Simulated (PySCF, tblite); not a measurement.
# C₅H₁₄GeSi: geometry, infrared bands and NMR shifts

Wanted: the infrared bands and NMR shifts of C₅H₁₄GeSi (`C=CC[C@](C)([SiH3])[GeH3]`), by calculation.

The runs use tblite 0.8.0 and PySCF 2.14.0, with density-fitted response routines of our own; the level of theory stands in each step. All values are computed, except where a source is named. Atoms count from 0, in the outputs and in this text.

### 1 Starting geometry

21 atoms, charge 0, multiplicity 1; geometry from: force field or distance geometry start.

Bonds of the start (Å): C0–C1 1.35, C1–C2 1.51, C2–C3 1.56, C3–C4 1.55, C3–Si5 1.89, C3–Ge6 1.95, C0–H7 1.09, C0–H8 1.09, C1–H9 1.07, C2–H10 1.11, C2–H11 1.11, C4–H12 1.11, C4–H13 1.10, C4–H14 1.12, Si5–H15 1.48, Si5–H16 1.47, Si5–H17 1.47, Ge6–H18 1.55, Ge6–H19 1.55, Ge6–H20 1.54.

### 2 Optimising the geometry with GFN2-xTB

Job settings and geometry (Å):

```
{"job": {"kind": "relax", "xc": "GFN2-xTB", "basis": "xTB"}, "charge": 0, "multiplicity": 1}
C      2.543600     1.142900     0.682400
C      1.848900     0.694800    -0.381900
C      1.019700    -0.562300    -0.295100
C     -0.481800    -0.269900    -0.006600
C     -0.672100     0.418700     1.364100
Si    -1.415300    -1.916200     0.026800
Ge    -1.283100     0.819000    -1.416800
H      3.131700     2.056800     0.602000
H      2.511400     0.621500     1.636500
H      1.892800     1.240500    -1.302200
H      1.092300    -1.081200    -1.279000
H      1.426000    -1.252600     0.469000
H     -0.200900    -0.167500     2.180400
H     -1.747400     0.536900     1.586300
H     -0.222500     1.443100     1.345900
H     -0.862000    -2.773100     1.100500
H     -2.835000    -1.666700     0.295800
H     -1.263900    -2.592300    -1.270600
H     -2.801600     0.980000    -1.134400
H     -0.613700     2.217300    -1.425700
H     -1.076000     0.127100    -2.777700
```

Launch:

```sh
OMP_NUM_THREADS=1 python probes_run.py task.json out
```

The driver reads the jobs from task.json and runs them one after another.

Standard output:

```text
step      E/eV     max force
  0    -583.41249    2.114
  1    -583.49147    1.402
  2    -583.53665    0.471
  3    -583.55584    0.307
  4    -583.56980    0.280
  5    -583.57880    0.220
  6    -583.58405    0.146
  7    -583.58744    0.179
  8    -583.59090    0.155
  9    -583.59378    0.165
 10    -583.59630    0.137
 11    -583.59876    0.171
 12    -583.60119    0.186
 13    -583.60316    0.129
 14    -583.60449    0.091
 15    -583.60548    0.089
 16    -583.60648    0.081
 17    -583.60754    0.088
 18    -583.60848    0.065
 19    -583.60924    0.067
 20    -583.60987    0.067
 21    -583.61050    0.060
 22    -583.61116    0.059
 23    -583.61180    0.060
 24    -583.61238    0.058
 25    -583.61291    0.049
 26    -583.61340    0.049
 27    -583.61387    0.061
 28    -583.61434    0.080
 29    -583.61479    0.066
 30    -583.61523    0.057
 31    -583.61568    0.051
 32    -583.61621    0.064
 33    -583.61683    0.082
 34    -583.61743    0.059
 35    -583.61795    0.055
 36    -583.61841    0.051
 37    -583.61893    0.066
 38    -583.61955    0.066
 39    -583.62020    0.061
 40    -583.62081    0.066
 41    -583.62139    0.068
 42    -583.62199    0.084
 43    -583.62259    0.063
 44    -583.62315    0.055
 45    -583.62365    0.060
 46    -583.62412    0.058
 47    -583.62457    0.057
 48    -583.62498    0.051
 49    -583.62531    0.056
 50    -583.62560    0.038
 51    -583.62586    0.044
 52    -583.62612    0.044
 53    -583.62639    0.048
 54    -583.62668    0.051
 55    -583.62699    0.052
 56    -583.62731    0.049
 57    -583.62763    0.045
 58    -583.62790    0.035
 59    -583.62810    0.029
 60    -583.62827    0.034
 61    -583.62841    0.026
 62    -583.62852    0.023
 63    -583.62861    0.022
 64    -583.62870    0.030
 65    -583.62880    0.033
 66    -583.62888    0.024
 67    -583.62895    0.018
 68    -583.62902    0.018
 69    -583.62909    0.021
 70    -583.62915    0.020
 71    -583.62920    0.019
 72    -583.62924    0.018
 73    -583.62928    0.016
 74    -583.62933    0.017
 75    -583.62936    0.015
 76    -583.62938    0.010
 77    -583.62940    0.015
 78    -583.62944    0.019
 79    -583.62949    0.018
 80    -583.62953    0.018
 81    -583.62956    0.014
 82    -583.62958    0.012
 83    -583.62961    0.013
 84    -583.62964    0.012
 85    -583.62966    0.012
 86    -583.62968    0.012
 87    -583.62970    0.012
 88    -583.62972    0.012
 89    -583.62975    0.009
 90    -583.62977    0.009
```

Step by step: (not every step is listed)

```
step  energy from step 0 (eV)  largest force (eV/Å)
   0                   0.0000                2.1143
   1                  -0.0790                1.4021
   2                  -0.1242                0.4707
   3                  -0.1433                0.3069
   4                  -0.1573                0.2797
   5                  -0.1663                0.2205
   6                  -0.1716                0.1464
   7                  -0.1749                0.1795
   8                  -0.1784                0.1549
  15                  -0.1930                0.0886
  22                  -0.1987                0.0586
  29                  -0.2023                0.0665
  36                  -0.2059                0.0507
  43                  -0.2101                0.0632
  50                  -0.2131                0.0378
  57                  -0.2151                0.0455
  64                  -0.2162                0.0300
  71                  -0.2167                0.0191
  78                  -0.2169                0.0185
  85                  -0.2172                0.0116
  86                  -0.2172                0.0116
  87                  -0.2172                0.0119
  88                  -0.2172                0.0122
  89                  -0.2173                0.0094
  90                  -0.2173                0.0095
```

Distances of close pairs at the start and the end, largest changes first:

```
   bond  before (Å)  after (Å)  change (Å)
Ge6–H18       1.553      1.500      -0.053
Ge6–H19       1.550      1.503      -0.047
 C3–Ge6       1.954      1.996      +0.043
Ge6–H20       1.541      1.501      -0.040
  C0–C1       1.348      1.319      -0.028
 C4–H14       1.119      1.091      -0.027
  C3–C4       1.546      1.526      -0.020
  C2–C3       1.557      1.537      -0.020
```

The next job starts from the end point, and lists it.

### 3 Infrared spectrum with GFN2-xTB

Job settings and geometry (Å):

```
{"job": {"kind": "ir", "xc": "GFN2-xTB", "basis": "xTB"}, "charge": 0, "multiplicity": 1}
C      2.654109     1.137342     0.555061
C      1.787667     0.684119    -0.330886
C      0.995936    -0.572851    -0.185990
C     -0.499490    -0.298971     0.039418
C     -0.706573     0.410433     1.374318
Si    -1.444711    -1.959414     0.022112
Ge    -1.241931     0.854515    -1.410985
H      3.193515     2.058280     0.410647
H      2.869323     0.596393     1.462845
H      1.590741     1.244294    -1.239821
H      1.112507    -1.166901    -1.099013
H      1.384948    -1.160619     0.650997
H     -0.354993    -0.205081     2.203017
H     -1.762920     0.626105     1.536449
H     -0.159871     1.354767     1.400603
H     -0.890821    -2.814906     1.075345
H     -2.865815    -1.716197     0.274285
H     -1.261225    -2.600802    -1.281814
H     -2.741918     0.840914    -1.403078
H     -0.849258     2.299423    -1.274893
H     -0.818141     0.406099    -2.779090
```

Standard output:

```text
mode    cm-1     km/mol
  1      42.5      0.02
  2      86.9      0.05
  3     127.8      0.09
  4     130.7      0.05
  5     148.3      0.01
  6     189.6      0.28
  7     227.3      0.60
  8     241.4      0.72
  9     251.8      1.33
 10     278.9      0.72
 11     340.9      2.43
 12     421.7      3.71
 13     459.0      6.67
 14     477.4     34.49
 15     493.9     31.04
 16     547.5     99.34
 17     566.7     60.60
 18     645.9     21.97
 19     760.1    170.83
 20     774.6    393.90
 21     778.9    150.88
 22     788.3    261.67
 23     801.5    368.35
 24     855.7    110.14
 25     879.6    130.96
 26     890.1      0.68
 27     909.1      5.96
 28     926.3     22.60
 29     975.8      0.39
 30    1015.5     20.04
 31    1057.0      2.56
 32    1110.9      5.36
 33    1143.5      3.88
 34    1153.5      2.58
 35    1235.1      2.47
 36    1273.7      2.55
 37    1313.7      1.06
 38    1414.9      2.75
 39    1417.1      2.85
 40    1475.4      0.92
 41    1496.7      2.03
 42    1510.0      2.56
 43    1716.7     12.97
 44    1925.8    183.08
 45    2018.5    472.04
 46    2036.5    452.07
 47    2245.7    327.54
 48    2248.7    261.65
 49    2257.6    360.07
 50    2921.5     44.13
 51    2945.7     41.98
 52    2975.3     36.49
 53    2987.6     46.12
 54    2998.4     23.47
 55    3006.7     70.20
 56    3092.6     26.18
 57    3119.2     49.37
```

Which atoms move in the most intense modes:

```
cm⁻¹  km/mol                                   atoms
 775   393.9            H17 39 %, H16 27 %, H15 18 %
 788   261.7                       C3 32 %, H20 13 %
 802   368.4  H17 17 %, H16 17 %, H15 16 %, Si5 11 %
2018   472.0            H19 53 %, H20 25 %, H18 19 %
2036   452.1                      H18 56 %, H20 42 %
2246   327.5                                H15 97 %
2249   261.6                                H17 94 %
2258   360.1                                H16 94 %
```

### 4 Shielding tensors: PBE0/pcSseg-1

Same as in step 3 but for these lines:

```diff
@@ -1,2 +1,2 @@
-{"job": {"kind": "ir", "xc": "GFN2-xTB", "basis": "xTB"}, "charge": 0, "multiplicity": 1}
+{"job": {"kind": "nmr", "xc": "PBE0", "basis": "pcSseg-1"}, "charge": 0, "multiplicity": 1}
 C      2.654109     1.137342     0.555061
```

Level: GIAO PBE0/pcSseg-1 NMR shielding, non-relativistic, gas phase.

Standard output:

```text
coarse grid: 74336 points
cycle   1  E = -2564.4414703830  dE = -2.050e-01  |g| = 9.110e-01  |ddm| = 4.089e+00
cycle   2  E = -2564.4109629020  dE =  3.051e-02  |g| = 9.333e-01  |ddm| = 1.063e+00
cycle   3  E = -2564.5143930461  dE = -1.034e-01  |g| = 1.220e-01  |ddm| = 7.153e-01
cycle   4  E = -2564.5170105429  dE = -2.617e-03  |g| = 6.042e-02  |ddm| = 1.707e-01
cycle   5  E = -2564.5178872707  dE = -8.767e-04  |g| = 1.003e-02  |ddm| = 6.367e-02
cycle   6  E = -2564.5179105889  dE = -2.332e-05  |g| = 3.905e-03  |ddm| = 1.384e-02
cycle   7  E = -2564.5179141957  dE = -3.607e-06  |g| = 9.439e-04  |ddm| = 3.802e-03
final grid: 156216 points
cycle   8  E = -2564.5179545965  dE =  2.666e-08  |g| = 1.311e-03  |ddm| = 4.253e-03
cycle   9  E = -2564.5179539758  dE =  6.207e-07  |g| = 2.064e-03  |ddm| = 2.798e-03
cycle  10  E = -2564.5179550192  dE = -1.043e-06  |g| = 1.876e-04  |ddm| = 1.626e-03
cycle  11  E = -2564.5179550289  dE = -9.722e-09  |g| = 3.758e-05  |ddm| = 2.592e-04
cycle  12  E = -2564.5179550292  dE = -2.824e-10  |g| = 7.731e-06  |ddm| = 4.061e-05
converged SCF energy = -2564.5179550292

GIAO shielding tensors (ppm)
atom      isotropic    diamagn.    paramagn.     s11        s22        s33       span
  0 C       62.768     253.629    -190.861    -51.410     82.183    157.533    208.943
  1 C       41.773     257.911    -216.137    -76.828     46.817    155.332    232.160
  2 C      140.716     248.058    -107.342    126.325    143.267    152.555     26.230
  3 C      173.584     252.249     -78.665    161.541    176.922    182.289     20.748
  4 C      165.550     248.006     -82.456    147.861    162.702    186.087     38.227
  5 Si     400.729     881.404    -480.674    357.872    369.646    474.669    116.797
  6 Ge    1544.278    2757.567   -1213.289   1441.276   1483.850   1707.707    266.430
  7 H       26.229      29.010      -2.781     22.781     25.104     30.801      8.020
  8 H       26.331      31.710      -5.379     22.314     25.371     31.309      8.995
  9 H       25.652      32.646      -6.993     22.322     23.746     30.890      8.568
 10 H       29.034      32.449      -3.415     25.033     27.791     34.277      9.244
 11 H       29.790      33.698      -3.908     24.839     29.181     35.349     10.510
 12 H       30.965      32.056      -1.091     26.568     27.673     38.653     12.085
 13 H       30.483      31.739      -1.256     25.705     28.476     37.269     11.563
 14 H       29.854      32.051      -2.198     25.771     28.523     35.267      9.496
 15 H       27.958      30.177      -2.219     24.301     25.853     33.720      9.419
 16 H       27.757      30.329      -2.572     23.983     25.856     33.431      9.448
 17 H       27.758      30.262      -2.504     23.897     26.050     33.326      9.428
 18 H       28.241      30.841      -2.600     21.359     23.576     39.789     18.430
 19 H       28.048      30.646      -2.599     21.181     23.744     39.218     18.038
 20 H       28.072      30.854      -2.781     21.642     22.831     39.744     18.102
```

It took 1.8 min on 1 thread of Arm Neoverse N1, shared host; peak memory 1.1 GiB.

Shifts follow as δ = σ(reference) − σ, with reference shieldings (ppm) from runs at the same level and on the same kind of geometry: ¹H TMS 31.72, ¹³C TMS 186.9, ²⁹Si TMS 349.2, ⁷³Ge GeMe4 1331. The references are single molecules in the gas phase. Atoms listed in one row are averaged.

```
        atoms                                       environment  σ (ppm)  δ (ppm)
           C1                                         alkene CH     41.8    145.2
           C0                              terminal =CH2 carbon     62.8    124.2
           C2                                   allylic sp3 CH2    140.7     46.2
           C4                                     methyl carbon    165.6     21.4
           C3  fully substituted sp3 carbon bonded to Ge and Si    173.6     13.3
           H9                          hydrogen on an alkene CH    25.65     6.06
           H7                hydrogen on a terminal =CH2 carbon    26.23     5.49
           H8                hydrogen on a terminal =CH2 carbon    26.33     5.39
H15, H16, H17                 hydrogen on a silicon bonded to C    27.82     3.89
H18, H19, H20               hydrogen on a germanium bonded to C    28.12     3.60
          H10                    hydrogen on an allylic sp3 CH2    29.03     2.68
          H11                    hydrogen on an allylic sp3 CH2    29.79     1.93
H12, H13, H14                       hydrogen on a methyl carbon    30.43     1.28
          Si5                          silicon bonded to C, 3 H    400.7    -51.6
          Ge6                        germanium bonded to C, 3 H     1544     -213
```

Charges from the same density, by scheme (e):

```
atoms  Mulliken    IAO  Hirshfeld  ESP fit
   C0     -0.13  -0.32      -0.10    -0.52
   C1     -0.26  -0.13      -0.03     0.01
   C2     -0.06  -0.25      -0.07    -0.37
   C3     -0.96  -0.41      -0.12     0.14
   C4     -0.14  -0.41      -0.13    -0.62
  Si5      0.53   0.58       0.30     0.28
  Ge6      0.23   0.43       0.29     0.15
```

Mayer bond orders: C0–C1 1.99, C1–C2 1.04, C2–C3 0.97, C3–C4 0.99, C3–Si5 0.86, C3–Ge6 0.86.

Orbitals, density, ELF and potential are computed afterwards from the orbital file.

Frontier orbitals at PBE0/pcSseg-1, with the share of their density that lies nearest to each atom:

```
orbital  energy (eV)                                            lies on
   HOMO        -7.62                     C0, C1 about 34 % each; C3 7 %
   LUMO         0.06  C0, C1 about 21 % each; H7, H8, H9 about 6 % each
```

ELF in a plane through or near 6 of the atoms.

Ten even steps from ' ' (0.00) to '@' (1.00):
```
                                                        
                                                        
                                  ....                  
                                ++%%@@##..              
                              --@@@@@@@@##              
            ..::..  ..%%@@++  ::@@@@@@@@##..            
          ..##%%**  ==@@@@@@    **@@@@%%==..            
          ..##%%**..::@@@@%%....==..##..::==::          
          ..++##++::::**++++++++##..##----**--..        
        --****==####**@@::++%%**%%++  ..++++::          
      ::%%@@##++##----##++++++++**==::..::::            
      ..**##==..--%%@@**    ==++==::                    
        ..::    ++@@@@%%  ..--::::::..                  
                ++@@@@==  ..::::..::::....              
                  --..    ::++==++++::....              
                          ..==****--..                  
                            ....::..                    
                                                        
                                                        
                                                        
```
The map spans 12.8 Å across and 10.5 Å up, centred on the molecule. Atoms in the plane (x, y in Å): C1 (-1.8, -0.3), C2 (-0.6, 0.5), Si5 (2.2, 1.0), H9 (-1.8, -1.3), H11 (-0.7, 1.6), H15 (1.9, 2.4).

On the surface of density 0.002 e/bohr³ the electrostatic potential runs from -0.47 V near C0 to 0.83 V near H17.

### 5 Results

| quantity | value |
| --- | --- |
| strongest single infrared mode (GFN2-xTB) | 2018 cm⁻¹, 472 km/mol |
| zero-point energy (GFN2-xTB) | 100.3 kcal/mol |
| ¹³C shifts against TMS (PBE0/pcSseg-1) | 145.2, 124.2, 46.2, 21.4, 13.3 ppm |
| ¹H shifts against TMS (PBE0/pcSseg-1, means over atoms taken as alike) | 6.06, 5.49, 5.39, 3.89, 3.60, 2.68, 1.93, 1.28 ppm |
| ²⁹Si shifts against TMS (PBE0/pcSseg-1) | -51.6 ppm |
| ⁷³Ge shifts against GeMe4 (PBE0/pcSseg-1) | -213 ppm |
| surface potential, least and greatest | -0.47 V and 0.83 V |

In words: The optimisation took 90 steps and gained 0.217 eV; among the close pairs (by a distance rule), Ge6–H18 changed most, from 1.553 to 1.500 Å. All 57 modes are real, so the xTB geometry is a minimum. The strongest single mode, at 2018 cm⁻¹, moves mainly H19. GFN2-xTB is a fitted tight-binding method: band positions and strengths are rough. Its intensities can rank the bands wrongly. The most deshielded carbon is C1 (alkene CH), at 145.2 ppm: an sp2 carbon of a C=C bond. H9 (hydrogen on an alkene CH) lies farthest downfield among hydrogen, at 6.06 ppm; attached to an sp2 carbon and in the plane of the double bond. At PBE0/pcSseg-1: Shielding is most anisotropic at Ge6 (span 266 ppm, paramagnetic term -1213 ppm). Spin-orbit coupling is left out, which matters for shieldings and couplings at and beside the heavy atoms.
